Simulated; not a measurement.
# CsRe: a trial structure relaxed, part 4 of 4

The task: take a trial cell of CsRe to zero force and stress.

DFT PBE, scalar-relativistic, plane waves, PAW.

## (6) Changing settings: ecutwfc 18.4 Ry

input.yaml

```yaml
crystal:
  lattice:
    - [3.0781517264, 0.0, 0.0]
    - [-1.5390758632, 2.6657575918, 0.0]
    - [0.0, 0.0, 6.0401817547]
  atoms:
    - { symbol: Cs, position: [0.0, 0.0, 0.5] }
    - { symbol: Re, position: [0.0, 0.0, 0.0] }
basis:
  ecutwfc: "18.4 Ry"
kpoints:
  mp_grid: { grid: [24, 24, 10] }
hamiltonian:
  xc: pbe
scf:
  occupations: { method: gaussian, width: 0.1 }
output:
  forces: true
  eigenvalues: true
  stress: true
relax:
  adjacent_minimum: "off"
  f_tol: 0.01
  max_steps: 80
  cell: { stress_tol: 0.05 }
```

Command:

```sh
> dft run input.yaml --threads 1 --pin off --max-ram 2048MiB --backend cpu --events-out ev --progress --plain --runs-dir out
```

What it wrote:

```text
Warning: basis.ecutwfc = 250.34475346308957 eV is below the records' recommended 420 eV, and the density's cutoff is lower with it unless basis.ecutrho_ratio is high enough to keep the records' density cutoff: compare with a run at a higher cutoff
Warning: RAYON_NUM_THREADS=1 ignored (pool sized by the plan → 1); use --threads N
The last accepted step is kept in <dir> (removed where the run ends without a failure and the disk answers)
Engine: dft, aarch64-unknown-linux-gnu
Pseudopotentials: kind: paw
Pseudopotential: Cs, paw, valence charge 9, recommended cutoff 420 eV (normal), Cs.paw
Pseudopotential: Re, paw, valence charge 15, recommended cutoff 420 eV (normal), Re.paw
Functional definition: PBE
  parameter kappa = 0.804
  parameter beta = 0.06672455060314922
  exchange = pbe_x(kappa = kappa, mu = beta*pi^2/3)
  correlation = pbe_c(beta = beta)
Crystal: 2 atoms, lattice volume = 49.563 Å³
Basis set: ecut = 250.34475346308957 eV, 411 PW (Γ), exchange–correlation on 32×32×64 points (8 copies of the dense FFT grid, shifted against one another)
Bands: 16, of which v1, the nominal top of the filled ones, is band 12 counted from 1 (11 counted from 0)
Symmetry: 24 space group operations
Space group: P6/mmm (ITA 191), of the structure as read, at distance tolerance 3.7e-5 Å
k-points: 366 of 5760
Non-local potential: Cs, projectors of the file, l = 0: 3, l = 1: 2, l = 2: 2, l = 3: 2
Non-local potential: Re, projectors of the file, l = 0: 3, l = 1: 2, l = 2: 2, l = 3: 1
PAW form: soft (Blöchl's): semilocal exchange-correlation on the pseudo side does not see the compensation charge
PAW one-centre angular grid: Cs, 194 points (default); XC on 64 Gauss nodes
PAW one-centre angular grid: Re, 590 points (default); XC on 64 Gauss nodes
Initial density: superposition of atomic densities (neutral atoms: chi_scale 0, normalization atom), corrected by the library's trained network
Initial wavefunctions: pseudopotential atomic-orbital guess
Functional: x = pbe(κ = 0.804, μ = 0.2195149727645171), c = pbe(β = 0.06672455060314922)
SCF iter   1: F=—  HF=-16533.036151 eV  |F-HF|=—  |Δ(HF+E_count)|=         —  Δρ=2.48e-2  dr2=2.76e-1  ethr=1.77e-3  ⟨swp⟩=5.2  Hψ=31012  notcnv=0
preconditioner: auto → Kerker (q_TF=auto, 2.418 Å⁻¹)  [metal: Δε(μ)=0.010 eV  Ē_g=7.556 eV  σ=0.100 eV  W_gap=0.06  n_scr=10 (ndim 8)  ℏωp=19.7 eV  f_vac=0.000  D(μ)=2.48/eV (n_scr^D=22)]
SCF iter   2: F=—  HF=-16532.981265 eV  |F-HF|=—  |Δ(HF+E_count)|=   5.49e-2  Δρ=1.25e-2  dr2=8.76e-2  ethr=1.15e-3  ⟨swp⟩=2.0  Hψ=9941  notcnv=0  defer=6
SCF iter   3: F=—  HF=-16532.962003 eV  |F-HF|=—  |Δ(HF+E_count)|=   1.93e-2  Δρ=2.08e-3  dr2=7.37e-3  ethr=3.65e-4  ⟨swp⟩=2.0  Hψ=8513  notcnv=0  defer=6
SCF iter   4: F=—  HF=-16532.960592 eV  |F-HF|=—  |Δ(HF+E_count)|=   1.41e-3  Δρ=7.33e-4  dr2=8.20e-4  ethr=3.07e-5  ⟨swp⟩=1.8  Hψ=7668  notcnv=0  defer=3
SCF iter   5: F=—  HF=-16532.960361 eV  |F-HF|=—  |Δ(HF+E_count)|=   2.30e-4  Δρ=1.80e-4  dr2=3.09e-5  ethr=3.42e-6  ⟨swp⟩=2.1  Hψ=8902  notcnv=0  defer=3
SCF iter   6: F=—  HF=-16532.960564 eV  |F-HF|=—  |Δ(HF+E_count)|=   2.02e-4  Δρ=4.23e-5  dr2=1.33e-6  ethr=1.29e-7  ⟨swp⟩=2.2  Hψ=8379  notcnv=0  defer=3
SCF iter   7: F=—  HF=-16532.960564 eV  |F-HF|=—  |Δ(HF+E_count)|=   9.96e-8  Δρ=1.20e-5  dr2=1.01e-7  ethr=5.52e-9  ⟨swp⟩=2.1  Hψ=7829  notcnv=0  defer=3
SCF iter   8: F=-16532.960564 eV  HF=-16532.960564 eV  |F-HF|=8.22e-10  |Δ(HF+E_count)|=   5.55e-9  Δρ=1.80e-6  dr2=8.52e-10  ethr=4.17e-10  ⟨swp⟩=3.8  Hψ=17375  notcnv=0
the search or the solves at the SCF's close seem to have found levels that the self-consistency loop had missed (the run counts 5). By its estimate they hold under 1e-12 electrons; where the run keeps them, the occupations were computed again with them
SCF 1 converged in 8 iterations: F = -16532.960564 eV  dr2 = 8.52e-10
relax step   1: F+E_penalty+E_count = -16532.96056379 eV  Δ(F+E_penalty+E_count) = +0.000e0 eV  max|allowed force component| = 2.350e-29 eV/Å  Δτ_max = 0.0000 Å  P = -1.380 GPa  Ω = 49.563 Å³  (8 SCF iters, dr2 threshold 1.00e-7 eV, accepted)
Crystal: 2 atoms, lattice volume = 47.873 Å³
Initial density: handed on by an earlier stage of this run
Initial wavefunctions: those handed on with the density
iter 1 solved again at ethr=7.72e-5 eV; its pass at ethr=3.10e-3 eV (dr2=1.85e-2 eV) is discarded
SCF iter   1: F=—  HF=-16533.171164 eV  |F-HF|=—  |Δ(HF+E_count)|=         —  Δρ=4.08e-3  dr2=1.75e-2  ethr=7.72e-5  ⟨swp⟩=1.0  Hψ=36014  notcnv=0
preconditioner: auto → Kerker (q_TF=auto, 2.432 Å⁻¹)  [metal: Δε(μ)=0.004 eV  Ē_g=7.680 eV  σ=0.100 eV  W_gap=0.02  n_scr=10 (ndim 8)  ℏωp=20.1 eV  f_vac=0.000  D(μ)=2.30/eV (n_scr^D=22)]
SCF iter   2: F=—  HF=-16533.168557 eV  |F-HF|=—  |Δ(HF+E_count)|=   2.61e-3  Δρ=1.90e-3  dr2=4.01e-3  ethr=7.28e-5  ⟨swp⟩=1.2  Hψ=5921  notcnv=0
SCF iter   3: F=—  HF=-16533.167725 eV  |F-HF|=—  |Δ(HF+E_count)|=   8.32e-4  Δρ=4.96e-4  dr2=5.57e-4  ethr=1.67e-5  ⟨swp⟩=1.3  Hψ=6013  notcnv=0
SCF iter   4: F=—  HF=-16533.167575 eV  |F-HF|=—  |Δ(HF+E_count)|=   1.50e-4  Δρ=1.96e-4  dr2=4.61e-5  ethr=2.32e-6  ⟨swp⟩=2.4  Hψ=8475  notcnv=0
SCF iter   5: F=—  HF=-16533.167729 eV  |F-HF|=—  |Δ(HF+E_count)|=   1.54e-4  Δρ=4.43e-5  dr2=1.39e-6  ethr=1.92e-7  ⟨swp⟩=2.4  Hψ=8241  notcnv=0
SCF iter   6: F=-16533.167729 eV  HF=-16533.167729 eV  |F-HF|=1.24e-8  |Δ(HF+E_count)|=   2.54e-7  Δρ=1.11e-5  dr2=8.12e-8  ethr=8.33e-10  ⟨swp⟩=5.3  Hψ=26524  notcnv=0
SCF 2 converged in 6 iterations: F = -16533.167729 eV  dr2 = 8.12e-8
relax step   2: F+E_penalty+E_count = -16533.16772898 eV  Δ(F+E_penalty+E_count) = -2.072e-1 eV  max|allowed force component| = 1.746e-32 eV/Å  Δτ_max = 0.0000 Å  P = +5.371 GPa  Ω = 47.873 Å³  energy of the carried Pulay correction = +2.285e-1 eV  (6 SCF iters, dr2 threshold 2.00e-7 eV, rejected (line search))
Crystal: 2 atoms, lattice volume = 49.208 Å³
iter 1 solved again at ethr=4.11e-5 eV; its pass at ethr=3.10e-3 eV (dr2=9.87e-3 eV) is discarded
SCF iter   1: F=—  HF=-16533.011603 eV  |F-HF|=—  |Δ(HF+E_count)|=         —  Δρ=3.16e-3  dr2=1.03e-2  ethr=4.11e-5  ⟨swp⟩=1.9  Hψ=36156  notcnv=0
preconditioner: auto → Kerker (q_TF=auto, 2.421 Å⁻¹)  [metal: Δε(μ)=0.001 eV  Ē_g=7.555 eV  σ=0.100 eV  W_gap=0.00  n_scr=10 (ndim 8)  ℏωp=19.8 eV  f_vac=0.000  D(μ)=2.37/eV (n_scr^D=22)]
SCF iter   2: F=—  HF=-16533.010021 eV  |F-HF|=—  |Δ(HF+E_count)|=   1.58e-3  Δρ=1.52e-3  dr2=2.70e-3  ethr=4.11e-5  ⟨swp⟩=1.2  Hψ=5936  notcnv=0
SCF iter   3: F=—  HF=-16533.009431 eV  |F-HF|=—  |Δ(HF+E_count)|=   5.90e-4  Δρ=3.77e-4  dr2=3.67e-4  ethr=1.13e-5  ⟨swp⟩=1.3  Hψ=6010  notcnv=0
SCF iter   4: F=—  HF=-16533.009332 eV  |F-HF|=—  |Δ(HF+E_count)|=   9.90e-5  Δρ=1.56e-4  dr2=3.06e-5  ethr=1.53e-6  ⟨swp⟩=2.4  Hψ=8419  notcnv=0
SCF iter   5: F=—  HF=-16533.009522 eV  |F-HF|=—  |Δ(HF+E_count)|=   1.90e-4  Δρ=3.21e-5  dr2=6.93e-7  ethr=1.27e-7  ⟨swp⟩=2.2  Hψ=8204  notcnv=0
SCF iter   6: F=—  HF=-16533.009522 eV  |F-HF|=—  |Δ(HF+E_count)|=   2.57e-7  Δρ=7.52e-6  dr2=2.73e-8  ethr=2.89e-9  ⟨swp⟩=2.1  Hψ=8760  notcnv=0
SCF iter   7: F=—  HF=-16533.009522 eV  |F-HF|=—  |Δ(HF+E_count)|=   5.78e-9  Δρ=1.58e-6  dr2=1.18e-9  ethr=1.14e-10  ⟨swp⟩=2.3  Hψ=9058  notcnv=0
SCF iter   8: F=—  HF=-16533.009522 eV  |F-HF|=—  |Δ(HF+E_count)|=  3.13e-10  Δρ=3.71e-7  dr2=7.22e-11  ethr=4.93e-12  ⟨swp⟩=2.2  Hψ=8573  notcnv=0
SCF iter   9: F=-16533.009522 eV  HF=-16533.009522 eV  |F-HF|=7.28e-12  |Δ(HF+E_count)|=  2.18e-11  Δρ=6.70e-8  dr2=1.60e-12  ethr=1.00e-12  ⟨swp⟩=5.0  Hψ=23650  notcnv=0
the search or the solves at the SCF's close seem to have found levels that the self-consistency loop had missed (the run counts 3). By its estimate they hold under 1e-12 electrons; where the run keeps them, the occupations were computed again with them
SCF 3 converged in 9 iterations: F = -16533.009522 eV  dr2 = 1.60e-12
relax step   3: F+E_penalty+E_count = -16533.00952191 eV  Δ(F+E_penalty+E_count) = -4.896e-2 eV  max|allowed force component| = 1.746e-32 eV/Å  Δτ_max = 0.0000 Å  P = -0.002 GPa  Ω = 49.208 Å³  energy of the carried Pulay correction = +4.737e-2 eV  (9 SCF iters, accepted)
[... from here on, the SCF cycles and remarks between the steps are left out ...]
relax step   4: F+E_penalty+E_count = -16532.96333497 eV  Δ(F+E_penalty+E_count) = +4.619e-2 eV  max|allowed force component| = 6.163e-33 eV/Å  Δτ_max = 0.0000 Å  P = -0.819 GPa  Ω = 49.208 Å³  stress off target by 8.69e-1 GPa  SCF on the basis re-selected at this cell (its energy is not comparable with the rows above)  (7 SCF iters)
relax step   5: F+E_penalty+E_count = -16532.99231727 eV  Δ(F+E_penalty+E_count) = -2.898e-2 eV  max|allowed force component| = 4.918e-30 eV/Å  Δτ_max = 0.0000 Å  P = -0.241 GPa  Ω = 48.996 Å³  energy of the carried Pulay correction = +2.828e-2 eV  (5 SCF iters, dr2 threshold 2.00e-7 eV, accepted)
relax step   6: F+E_penalty+E_count = -16533.00327146 eV  Δ(F+E_penalty+E_count) = -1.095e-2 eV  max|allowed force component| = 1.438e-32 eV/Å  Δτ_max = 0.0000 Å  P = -0.052 GPa  Ω = 48.914 Å³  energy of the carried Pulay correction = +3.916e-2 eV  (3 SCF iters, dr2 threshold 2.00e-7 eV, accepted)
relax step   7: F+E_penalty+E_count = -16533.00505868 eV  Δ(F+E_penalty+E_count) = -1.787e-3 eV  max|allowed force component| = 4.109e-33 eV/Å  Δτ_max = 0.0000 Å  P = -0.005 GPa  Ω = 48.901 Å³  energy of the carried Pulay correction = +4.094e-2 eV  (4 SCF iters, dr2 threshold 1.96e-8 eV, accepted)
relax step   8: F+E_penalty+E_count = -16532.96410518 eV  Δ(F+E_penalty+E_count) = +4.095e-2 eV  max|allowed force component| = 8.217e-33 eV/Å  Δτ_max = 0.0000 Å  P = -0.344 GPa  Ω = 48.901 Å³  stress off target by 3.86e-1 GPa  SCF on the basis re-selected at this cell (its energy is not comparable with the rows above)  (7 SCF iters)
relax step   9: F+E_penalty+E_count = -16532.98239339 eV  Δ(F+E_penalty+E_count) = -1.829e-2 eV  max|allowed force component| = 4.109e-33 eV/Å  Δτ_max = 0.0000 Å  P = -0.069 GPa  Ω = 48.766 Å³  energy of the carried Pulay correction = +1.811e-2 eV  (4 SCF iters, dr2 threshold 2.00e-7 eV, accepted)
relax step  10: F+E_penalty+E_count = -16532.98724018 eV  Δ(F+E_penalty+E_count) = -4.847e-3 eV  max|allowed force component| = 3.595e-32 eV/Å  Δτ_max = 0.0000 Å  P = +0.009 GPa  Ω = 48.730 Å³  energy of the carried Pulay correction = +2.295e-2 eV  (5 SCF iters, dr2 threshold 1.26e-8 eV, accepted)
relax step  11: F+E_penalty+E_count = -16532.96565532 eV  Δ(F+E_penalty+E_count) = +2.158e-2 eV  max|allowed force component| = 2.157e-32 eV/Å  Δτ_max = 0.0000 Å  P = -0.088 GPa  Ω = 48.730 Å³  stress off target by 1.62e-1 GPa  SCF on the basis re-selected at this cell (its energy is not comparable with the rows above)  (7 SCF iters)
relax step  12: F+E_penalty+E_count = -16532.97225818 eV  Δ(F+E_penalty+E_count) = -6.603e-3 eV  max|allowed force component| = 8.217e-32 eV/Å  Δτ_max = 0.0000 Å  P = -0.012 GPa  Ω = 48.681 Å³  energy of the carried Pulay correction = +6.582e-3 eV  (3 SCF iters, dr2 threshold 6.60e-8 eV, accepted)
relax step  13: F+E_penalty+E_count = -16532.96675293 eV  Δ(F+E_penalty+E_count) = +5.505e-3 eV  max|allowed force component| = 1.233e-32 eV/Å  Δτ_max = 0.0000 Å  P = -0.023 GPa  Ω = 48.681 Å³  stress off target by 6.78e-2 GPa  SCF on the basis re-selected at this cell (its energy is not comparable with the rows above)  (6 SCF iters)
relax step  14: F+E_penalty+E_count = -16532.96913292 eV  Δ(F+E_penalty+E_count) = -2.380e-3 eV  max|allowed force component| = 1.849e-32 eV/Å  Δτ_max = 0.0000 Å  P = +0.000 GPa  Ω = 48.664 Å³  energy of the carried Pulay correction = +2.377e-3 eV  (3 SCF iters, dr2 threshold 1.15e-8 eV, accepted)
iter 1 solved again at ethr=5.57e-7 eV; its pass at ethr=3.10e-3 eV (dr2=1.34e-4 eV) is discarded
SCF iter   1: F=—  HF=-16532.964725 eV  |F-HF|=—  |Δ(HF+E_count)|=         —  Δρ=5.86e-5  dr2=8.84e-7  ethr=5.57e-7  ⟨swp⟩=2.9  Hψ=44603  notcnv=0
SCF iter   2: F=—  HF=-16532.964907 eV  |F-HF|=—  |Δ(HF+E_count)|=   1.82e-4  Δρ=2.68e-5  dr2=1.12e-7  ethr=3.68e-9  ⟨swp⟩=2.0  Hψ=9833  notcnv=0
SCF iter   3: F=—  HF=-16532.964907 eV  |F-HF|=—  |Δ(HF+E_count)|=   3.26e-8  Δρ=6.54e-6  dr2=7.49e-9  ethr=4.65e-10  ⟨swp⟩=2.0  Hψ=10218  notcnv=0
SCF iter   4: F=—  HF=-16532.964907 eV  |F-HF|=—  |Δ(HF+E_count)|=  8.08e-10  Δρ=5.03e-7  dr2=6.60e-11  ethr=3.12e-11  ⟨swp⟩=2.0  Hψ=10027  notcnv=0
SCF iter   5: F=-16532.964907 eV  HF=-16532.964907 eV  |F-HF|=3.64e-12  |Δ(HF+E_count)|=  3.64e-12  Δρ=1.68e-7  dr2=1.05e-11  ethr=1.00e-12  ⟨swp⟩=5.0  Hψ=22057  notcnv=0
SCF 15 converged in 5 iterations: F = -16532.964907 eV  dr2 = 1.05e-11
relax step  15: F+E_penalty+E_count = -16532.96490665 eV  Δ(F+E_penalty+E_count) = +4.226e-3 eV  max|allowed force component| = 1.952e-32 eV/Å  Δτ_max = 0.0000 Å  P = +0.003 GPa  Ω = 48.664 Å³  stress off target by 1.89e-2 GPa  SCF on the basis re-selected at this cell (its energy is not comparable with the rows above)  (5 SCF iters)
basis re-selected at this cell: Δ(F+E_penalty+E_count) = +4.226e-3 eV, ΔP = +0.002 GPa vs the last step (what re-selecting the basis moved, of the pressure what is left beyond the Pulay correction that the steps carried, after the strain that the cell walked since its last selection, with what the two solves' SCF thresholds leave and, on support functions, any second-order correction that the steps lacked; it is no measure of the basis error at this ecutwfc). This SCF's stress stands 1.89e-2 GPa from its target on what of the cell is left free (relax.cell.stress_tol is 5.00e-2 GPa) and its largest allowed force component is 1.95e-32 eV/Å (relax.f_tol is 1.00e-2 eV/Å): within both
SCF converged after 5 iterations
Free energy (F): -16532.964907 eV
Harris-Foulkes:  -16532.964907 eV  (|F-HF|=3.64e-12)
Internal energy: -16532.953412 eV  (E = F + TS)
E sigma→0 (E₀):  -16532.959159 eV
Entropy (-TS):   -0.011495 eV (-5.747 meV/atom)
Fermi energy:    14.560321 eV
--- Per-component energies (eV) ---
  E_band       = -187.546098
  E_kinetic    = 680.397134
  E_local      = -1481.532252  (includes V_loc(G=0)·N_el)
  E_nonlocal   = 80.482558
  E_hartree    = 561.788782
  E_xc         = -575.842233
  E_vxc        = -428.170582  (∫ρ·V_xc dr)
  E_paw        = -13724.804079  (= ΣΔE_a)
  E_vpaw       = -162.300195  (= ΣTr[D̂ρ^β])
  E_aug_tail   = -0.000297  (compensation charges beyond the density's cutoff)
  E_ewald      = -2073.443026
  E_smearing   = -0.011495  (= −TS)
  E_closure    = 0.000000  (closes the sum)
  Σ components = -16532.964907   (vs F -16532.964907, Δ=0.00e0)
--- Forces (eV/Å), atoms counted from 1 ---
  atom   1  Cs     0.00000000     0.00000000     0.00000000
  atom   2  Re    -0.00000000    -0.00000000     0.00000000
  max |Σ_I F_I| component: 2.47e-32 eV/Å
--- Stress (GPa, compression-positive) ---
        0.013317      -0.000000      -0.000000
       -0.000000       0.013317      -0.000000
       -0.000000      -0.000000      -0.018937
  P = ⅓ Tr σ = 0.0026 GPa (0.026 kbar)
--- Band table (eV; the first three rows and the last of 366) ---
  k-point 0: bands = ["-65.7891", "-27.4899", "-27.1594", "-27.1594", "-10.4966", "2.9854", "7.7342", "7.7342", "8.5988", "12.2470", "13.9924", "13.9924", "15.5263", "15.5263", "17.9165", "17.9418"]
  k-point 1: bands = ["-65.7892", "-27.5055", "-27.1721", "-27.1721", "-10.4948", "2.9371", "7.7316", "7.7316", "8.6834", "12.3199", "13.9810", "13.9810", "15.5023", "15.5023", "17.6346", "17.9940"]
  k-point 2: bands = ["-65.7892", "-27.5037", "-27.1727", "-27.1727", "-10.4899", "2.8256", "7.7274", "7.7274", "8.8970", "12.5511", "13.9817", "13.9817", "15.5346", "15.5346", "17.0915", "17.8995"]
  k-point 365: bands = ["-65.7707", "-27.4542", "-27.3866", "-27.3866", "-8.1264", "1.9705", "1.9705", "4.7571", "12.9445", "12.9445", "13.2667", "13.2667", "15.4009", "16.7586", "16.7586", "19.6209"]
--- Relaxed structure (10 steps of the walk, 9 accepted, 5 SCFs on fresh bases) ---
  F+E_penalty+E_count = -16532.96490665 eV   max|allowed force component| = 1.952e-32 eV/Å   (the final SCF, on the basis selected at the relaxed cell)
  cell:  # Å, volume = 48.6635 Å³
    - [3.0609515074391913, 2.151868279133938e-33, 1.8933078562192508e-32]
    - [-1.5304757537195957, 2.6508617651946116, -9.466539281096254e-33]
    - [3.7151916427673975e-32, 8.445116858004384e-34, 5.997361473286389]
  atoms:
    - { symbol: Cs, position: [1.1765173568761367e-35, -4.585991346789016e-37, 0.5] }
    - { symbol: Re, position: [-1.1765173568762113e-35, 4.585991346788779e-37, 2.607806344364052e-37] }
```

Run time: 2.1 min. Hardware: 1 thread of Arm Neoverse V1, shared host; peak memory 0.42 GiB.

```
    run     ending    energy change  pressure (GPa)  gap (eV)  force (eV/Å)  cycles     time
 step 5  converged                0             0.0      0.00          0.00       -     86 s
variant  converged  +514.0 meV/atom             0.0      0.00          0.00       -  2.1 min
```

Changing the cutoff moves the energy by +514.0 meV/atom, and the final volume goes from 48.91 to 48.66 Å³. The lower cutoff gives the higher energy: the smaller basis describes the state less well. The log warns that the cutoff is under what these potentials recommend, so the shift is basis error. Cost: 2.1 min against 86 s. The variant is not converged in its settings.

## (7) Results

This closing draws on all 4 parts. Changes of volume or cell count from the first structure of part 1.

```
                              quantity                                                                       value
symmetry at the end (tolerance 0.05 Å)                                                space group P6/mmm (No. 191)
                     conventional cell  a = 3.069 Å, b = 3.069 Å, c = 5.995 Å, α = 90.00°, β = 90.00°, γ = 120.00°
                                volume                                                               24.45 Å³/atom
              energy over the elements                                                               +2.43 eV/atom
                       gap on the mesh                                                                none (metal)
```

In words: The space group P6/mmm (No. 191) is kept, and the volume per atom shrinks by 26.3 % from the first guess. With a positive formation energy it can't be a ground state. No finished test with a distortion of lower symmetry is shown, so the end may be a saddle point. The runs treat Re without spin-orbit coupling. Other magnetic orders were not searched.
